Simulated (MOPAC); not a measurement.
# How the settings of MOPAC move a run on CdHgO2

Simulated with MOPAC 23.2.5. This is a test of settings. The cell was built from a prototype and was relaxed with r2SCAN in plane waves (unnamed code). It may be hypothetical. All runs are without spin polarisation.

The symmetry is P-4m2 (No. 115, tetragonal); conventional cell a = 3.641 Å, c = 5.133 Å, 17.01 Å³ an atom. Cd is surrounded by 4 O at 2.19 Å; O is surrounded by 2 Cd at 2.19 Å and 2 Hg at 2.26 Å; Hg is surrounded by 4 O at 2.26 Å.

The base run uses PM7 on a cluster of 72 atoms.

```
PM7 1SCF GRADIENTS AUX(PRECISION=6) THREADS=1
crystal as a cluster of 3x3x2 conventional cells

Cd 0.000000 1 0.000000 1 0.000000 1
O 0.000000 1 1.820646 1 1.221484 1
Hg 1.820646 1 1.820646 1 2.566443 1
O 1.820646 1 0.000000 1 3.911402 1
Cd 0.000000 1 0.000000 1 5.132886 1
O 0.000000 1 1.820646 1 6.354370 1
Hg 1.820646 1 1.820646 1 7.699329 1
O 1.820646 1 0.000000 1 9.044288 1
Cd 0.000000 1 3.641292 1 0.000000 1
O 0.000000 1 5.461938 1 1.221484 1
Hg 1.820646 1 5.461938 1 2.566443 1
O 1.820646 1 3.641292 1 3.911402 1
Cd 0.000000 1 3.641292 1 5.132886 1
O 0.000000 1 5.461938 1 6.354370 1
Hg 1.820646 1 5.461938 1 7.699329 1
O 1.820646 1 3.641292 1 9.044288 1
Cd 0.000000 1 7.282584 1 0.000000 1
O 0.000000 1 9.103229 1 1.221484 1
Hg 1.820646 1 9.103229 1 2.566443 1
O 1.820646 1 7.282584 1 3.911402 1
Cd 0.000000 1 7.282584 1 5.132886 1
O 0.000000 1 9.103229 1 6.354370 1
Hg 1.820646 1 9.103229 1 7.699329 1
[... 35 lines left out ...]
Hg 9.103229 1 5.461938 1 2.566443 1
O 9.103229 1 3.641292 1 3.911402 1
Cd 7.282584 1 3.641292 1 5.132886 1
O 7.282584 1 5.461938 1 6.354370 1
Hg 9.103229 1 5.461938 1 7.699329 1
O 9.103229 1 3.641292 1 9.044288 1
Cd 7.282584 1 7.282584 1 0.000000 1
O 7.282584 1 9.103229 1 1.221484 1
Hg 9.103229 1 9.103229 1 2.566443 1
O 9.103229 1 7.282584 1 3.911402 1
Cd 7.282584 1 7.282584 1 5.132886 1
O 7.282584 1 9.103229 1 6.354370 1
Hg 9.103229 1 9.103229 1 7.699329 1
O 9.103229 1 7.282584 1 9.044288 1
Tv 10.923875 1 0.000000 1 0.000000 1
Tv 0.000000 1 10.923875 1 0.000000 1
Tv 0.000000 1 0.000000 1 10.265772 1
```

Command: `mopac run.mop`. It took 3.4 s on 1 thread of Arm Neoverse V1, on a shared host, peak memory 0.026 GiB.

It converged with a gap of 6.22 eV. MOPAC's gap is a Hartree-Fock orbital gap, usually far wider than a measured one, and its energy is the heat of formation.

Each further run moved one setting: method (Hamiltonian); CUTOFP (reach of the lattice sums in Å); cluster (size of the cluster in conventional cells). Changes are from the base run, which isn't itself converged in every setting; energies of another Hamiltonian, functional, basis or charge aren't compared.

```json
{"setting": "method = PM6-D3H4", "how it ended": "converged", "gap change (eV)": "-4.36", "energy change (meV/atom)": "–", "time (s)": "3.3"}
{"setting": "CUTOFP = 40", "how it ended": "converged", "gap change (eV)": "0.01", "energy change (meV/atom)": "-3.3", "time (s)": "4.2"}
{"setting": "method = AM1", "how it ended": "refused", "gap change (eV)": "–", "energy change (meV/atom)": "–", "time (s)": "0.05"}
{"setting": "CUTOFP = 10", "how it ended": "converged", "gap change (eV)": "-0.01", "energy change (meV/atom)": "5.7", "time (s)": "1.9"}
{"setting": "method = PM8 (poor on purpose)", "how it ended": "refused", "gap change (eV)": "–", "energy change (meV/atom)": "–", "time (s)": "0.04"}
{"setting": "cluster = 1x1x1 (poor on purpose)", "how it ended": "refused", "gap change (eV)": "–", "energy change (meV/atom)": "–", "time (s)": "0.04"}
```

With method = AM1 nothing was computed: the Hamiltonian has no parameters for an element here. With method = PM8 nothing was computed: the Hamiltonian has no parameters for an element here. With cluster = 1x1x1 nothing was computed: the program stopped at its input check.

The end of the log, shortened, for method = AM1:

```
  O: (AM1): M.J.S. DEWAR ET AL, J. AM. CHEM. SOC. 107 3902-3909 (1985)
 DATA ARE NOT AVAILABLE FOR ELEMENT NO. 48
 Hg: (AM1): M.J.S.Dewar and C.Jie, Organometallics 8, 1547, (1989)
          SOME ELEMENTS HAVE BEEN SPECIFIED FOR WHICH
          NO PARAMETERS ARE AVAILABLE.  CALCULATION STOPPED.
          Parameters for some elements are missing
           Empirical Formula: O36 Cd18 Hg18  =    72 atoms
 *     Error and normal termination messages reported in this calculation     *
 * Parameters for some elements are missing                                   *
 * JOB ENDED NORMALLY                                                         *
 TOTAL JOB TIME:             0.00 SECONDS
 == MOPAC DONE ==
```

Spin-orbit coupling is left out; in compounds of Pb, Bi, Tl or Hg it can lower a gap by up to about 1 eV, split its edges or invert the bands.
